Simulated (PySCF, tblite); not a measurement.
# C6H13NO2Si: geometry, infrared bands and NMR shifts

What infrared bands and NMR shifts should C6H13NO2Si (`C=CCO[Si@](N)(O)C(=C)C`) show?

The runs use tblite 0.8.0 and PySCF 2.14.0, with density-fitted response routines of our own; the level of theory stands in each step. All values are computed, except where a source is named. Atoms count from 0, in the outputs and in this text.

**1. The starting structure**

23 atoms, charge 0, multiplicity 1; geometry from: force field or distance geometry start.

Bonds of the start (Å): C0–C1 1.34, C1–C2 1.50, C2–O3 1.43, O3–Si4 1.74, Si4–N5 1.77, Si4–O6 1.71, Si4–C7 1.80, C7–C8 1.35, C7–C9 1.52, C0–H10 1.10, C0–H11 1.08, C1–H12 1.07, C2–H13 1.10, C2–H14 1.11, N5–H15 1.03, N5–H16 1.03, O6–H17 1.01, C8–H18 1.11, C8–H19 1.09, C9–H20 1.11, C9–H21 1.10, C9–H22 1.13.

**2. Geometry optimisation with GFN2-xTB**

What the job is given:

```
{"job": {"kind": "relax", "xc": "GFN2-xTB", "basis": "xTB"}, "charge": 0, "multiplicity": 1}
C      4.160900     0.129200    -0.780000
C      3.011800    -0.451500    -1.159700
C      1.888200    -0.448600    -0.172000
O      0.758200     0.225200    -0.736600
Si    -0.447900     0.142300     0.510200
N     -0.232100     1.584700     1.511300
O     -0.056500    -1.217700     1.474200
C     -2.126500    -0.082800    -0.101600
C     -2.438600    -0.563700    -1.328700
C     -3.281400     0.268700     0.814700
H      4.154600     0.580600     0.224800
H      5.030800     0.171900    -1.417500
H      2.933900    -0.919300    -2.116800
H      1.629900    -1.468900     0.139200
H      2.200200     0.200400     0.675500
H     -0.962300     1.781200     2.207300
H      0.236400     2.389900     1.062500
H     -0.702400    -1.974600     1.285700
H     -3.507200    -0.662100    -1.601100
H     -1.650300    -0.834700    -2.031300
H     -4.182200    -0.315100     0.526700
H     -2.964100     0.113400     1.861000
H     -3.458000     1.378400     0.707900
```

Launch:

```
$ OMP_NUM_THREADS=1 python probes_run.py task.json out
```

One launch serves the whole session: the jobs run in the order shown.

Output:

```text
step      E/eV     max force
  0    -877.55578    3.522
  1    -877.98772    1.919
  2    -878.13398    1.175
  3    -878.20916    0.949
  4    -878.25576    0.427
  5    -878.27666    0.457
  6    -878.31657    0.580
  7    -878.34519    0.556
  8    -878.37083    0.321
  9    -878.39345    0.346
 10    -878.41590    0.388
 11    -878.43400    0.381
 12    -878.44866    0.264
 13    -878.45854    0.206
 14    -878.46616    0.186
 15    -878.47418    0.222
 16    -878.48308    0.226
 17    -878.49181    0.175
 18    -878.49926    0.163
 19    -878.50552    0.169
 20    -878.51174    0.194
 21    -878.51889    0.206
 22    -878.52679    0.226
 23    -878.53436    0.206
 24    -878.54146    0.189
 25    -878.54889    0.274
 26    -878.55537    0.260
 27    -878.56210    0.219
 28    -878.56839    0.147
 29    -878.57641    0.153
 30    -878.58101    0.143
 31    -878.58684    0.128
 32    -878.59124    0.131
 33    -878.59568    0.165
 34    -878.60000    0.150
 35    -878.60376    0.171
 36    -878.60710    0.135
 37    -878.61049    0.139
 38    -878.61532    0.157
 39    -878.61967    0.157
 40    -878.62529    0.174
 41    -878.63090    0.176
 42    -878.63651    0.163
 43    -878.64130    0.153
 44    -878.64428    0.159
 45    -878.64712    0.133
 46    -878.64952    0.134
 47    -878.65327    0.103
 48    -878.65494    0.117
 49    -878.65667    0.068
 50    -878.65732    0.069
 51    -878.65790    0.059
 52    -878.65852    0.064
 53    -878.65908    0.058
 54    -878.65953    0.047
 55    -878.66000    0.053
 56    -878.66067    0.076
 57    -878.66166    0.097
 58    -878.66301    0.106
 59    -878.66453    0.069
 60    -878.66592    0.084
 61    -878.66707    0.078
 62    -878.66826    0.088
 63    -878.66944    0.072
 64    -878.67035    0.055
 65    -878.67103    0.057
 66    -878.67160    0.050
 67    -878.67214    0.053
 68    -878.67268    0.041
 69    -878.67319    0.051
 70    -878.67368    0.054
 71    -878.67413    0.051
 72    -878.67452    0.043
 73    -878.67485    0.038
 74    -878.67518    0.036
 75    -878.67549    0.035
 76    -878.67575    0.031
 77    -878.67595    0.024
 78    -878.67612    0.026
 79    -878.67629    0.028
 80    -878.67643    0.033
 81    -878.67655    0.026
 82    -878.67666    0.028
 83    -878.67679    0.032
 84    -878.67695    0.031
 85    -878.67709    0.029
 86    -878.67721    0.024
 87    -878.67733    0.024
 88    -878.67746    0.024
 89    -878.67757    0.023
 90    -878.67767    0.022
 91    -878.67776    0.021
 92    -878.67789    0.027
 93    -878.67806    0.026
 94    -878.67822    0.021
 95    -878.67836    0.022
 96    -878.67849    0.026
 97    -878.67864    0.034
 98    -878.67880    0.030
 99    -878.67892    0.021
100    -878.67900    0.019
101    -878.67908    0.021
102    -878.67918    0.023
103    -878.67928    0.021
104    -878.67935    0.017
105    -878.67940    0.019
106    -878.67945    0.019
107    -878.67953    0.021
108    -878.67961    0.019
109    -878.67967    0.018
110    -878.67972    0.015
111    -878.67977    0.019
112    -878.67986    0.021
113    -878.67998    0.025
114    -878.68010    0.025
115    -878.68021    0.023
116    -878.68032    0.034
117    -878.68044    0.032
118    -878.68055    0.024
119    -878.68065    0.024
120    -878.68077    0.032
121    -878.68095    0.039
122    -878.68117    0.035
123    -878.68137    0.040
124    -878.68151    0.031
125    -878.68169    0.033
126    -878.68200    0.041
127    -878.68235    0.038
128    -878.68272    0.038
129    -878.68301    0.038
130    -878.68329    0.049
131    -878.68361    0.036
132    -878.68387    0.052
133    -878.68423    0.036
134    -878.68457    0.045
135    -878.68509    0.047
136    -878.68553    0.047
137    -878.68593    0.041
138    -878.68616    0.097
139    -878.68636    0.037
140    -878.68651    0.050
141    -878.68677    0.031
142    -878.68703    0.029
143    -878.68716    0.026
144    -878.68727    0.023
145    -878.68740    0.028
146    -878.68760    0.040
147    -878.68786    0.053
148    -878.68813    0.066
149    -878.68840    0.036
150    -878.68863    0.100
151    -878.68907    0.043
152    -878.68989    0.062
153    -878.69066    0.080
154    -878.69117    0.088
155    -878.69169    0.069
156    -878.69211    0.087
157    -878.69227    0.038
158    -878.69250    0.029
159    -878.69265    0.051
160    -878.69281    0.029
161    -878.69301    0.028
162    -878.69330    0.054
163    -878.69349    0.049
164    -878.69385    0.045
165    -878.69429    0.042
166    -878.69471    0.088
167    -878.69498    0.033
168    -878.69528    0.049
169    -878.69554    0.048
170    -878.69580    0.029
171    -878.69607    0.042
172    -878.69647    0.054
173    -878.69701    0.062
174    -878.69766    0.065
175    -878.69800    0.109
176    -878.69792    0.178
177    -878.69913    0.068
178    -878.69953    0.041
179    -878.70016    0.134
180    -878.70094    0.041
181    -878.70127    0.040
182    -878.70177    0.078
183    -878.70232    0.036
184    -878.70260    0.058
185    -878.70346    0.068
186    -878.70384    0.107
187    -878.70448    0.107
188    -878.70543    0.096
189    -878.70615    0.068
190    -878.70691    0.065
191    -878.70746    0.068
192    -878.70790    0.062
193    -878.70835    0.049
194    -878.70883    0.071
195    -878.70915    0.117
196    -878.70965    0.059
197    -878.71029    0.086
198    -878.71083    0.069
199    -878.71183    0.088
200    -878.71278    0.084
201    -878.71389    0.155
202    -878.71502    0.104
203    -878.71610    0.116
204    -878.71724    0.109
205    -878.71856    0.192
206    -878.71910    0.083
207    -878.71999    0.073
208    -878.72081    0.176
209    -878.72161    0.144
210    -878.72279    0.168
211    -878.72396    0.117
212    -878.72514    0.102
213    -878.72608    0.239
214    -878.72650    0.245
215    -878.72839    0.108
216    -878.72925    0.221
217    -878.73044    0.183
218    -878.73226    0.163
219    -878.73374    0.203
220    -878.73515    0.115
221    -878.73492    0.557
222    -878.73815    0.083
223    -878.73934    0.091
224    -878.73943    0.661
225    -878.74312    0.078
226    -878.74431    0.105
227    -878.74494    0.600
228    -878.74784    0.114
229    -878.74898    0.113
230    -878.75139    0.374
231    -878.75281    0.076
232    -878.75352    0.066
233    -878.75451    0.122
234    -878.75484    0.055
235    -878.75521    0.032
236    -878.75565    0.032
237    -878.75591    0.036
238    -878.75618    0.034
239    -878.75638    0.027
240    -878.75649    0.057
241    -878.75660    0.024
242    -878.75667    0.019
243    -878.75672    0.017
244    -878.75677    0.015
245    -878.75682    0.016
246    -878.75687    0.016
247    -878.75693    0.016
248    -878.75700    0.015
249    -878.75707    0.016
250    -878.75714    0.016
251    -878.75721    0.016
252    -878.75726    0.017
253    -878.75732    0.017
254    -878.75741    0.024
255    -878.75751    0.024
256    -878.75761    0.020
257    -878.75771    0.020
258    -878.75778    0.021
259    -878.75782    0.017
260    -878.75786    0.015
261    -878.75789    0.012
262    -878.75792    0.011
263    -878.75794    0.012
264    -878.75797    0.009
```

Wall time 4.7 s (1 thread of Arm Neoverse N1, shared host).

Relaxation path: (not every step is listed)

| step | energy from step 0 (eV) | largest force (eV/Å) |
| --- | --- | --- |
| 0 | 0.0000 | 3.5222 |
| 1 | -0.4319 | 1.9190 |
| 2 | -0.5782 | 1.1745 |
| 3 | -0.6534 | 0.9491 |
| 4 | -0.7000 | 0.4267 |
| 5 | -0.7209 | 0.4568 |
| 6 | -0.7608 | 0.5804 |
| 7 | -0.7894 | 0.5557 |
| 8 | -0.8150 | 0.3212 |
| 33 | -1.0399 | 0.1652 |
| 58 | -1.1072 | 0.1060 |
| 83 | -1.1210 | 0.0318 |
| 108 | -1.1238 | 0.0194 |
| 133 | -1.1284 | 0.0362 |
| 158 | -1.1367 | 0.0293 |
| 183 | -1.1465 | 0.0362 |
| 208 | -1.1650 | 0.1760 |
| 233 | -1.1987 | 0.1220 |
| 258 | -1.2020 | 0.0209 |
| 259 | -1.2020 | 0.0171 |
| 260 | -1.2021 | 0.0151 |
| 261 | -1.2021 | 0.0124 |
| 262 | -1.2021 | 0.0114 |
| 263 | -1.2022 | 0.0121 |
| 264 | -1.2022 | 0.0095 |

Distances of close pairs at the start and the end, largest changes first:

```
  bond  before (Å)  after (Å)  change (Å)
O3–Si4       1.737      1.630      -0.107
Si4–C7       1.801      1.893      +0.092
Si4–O6       1.712      1.627      -0.085
O6–H17       1.013      0.954      -0.059
C9–H22       1.129      1.089      -0.040
Si4–N5       1.769      1.739      -0.030
 C2–O3       1.432      1.402      -0.029
 C7–C8       1.354      1.326      -0.029
```

The final coordinates are the input of the step that follows.

[end of part 1 of 2]
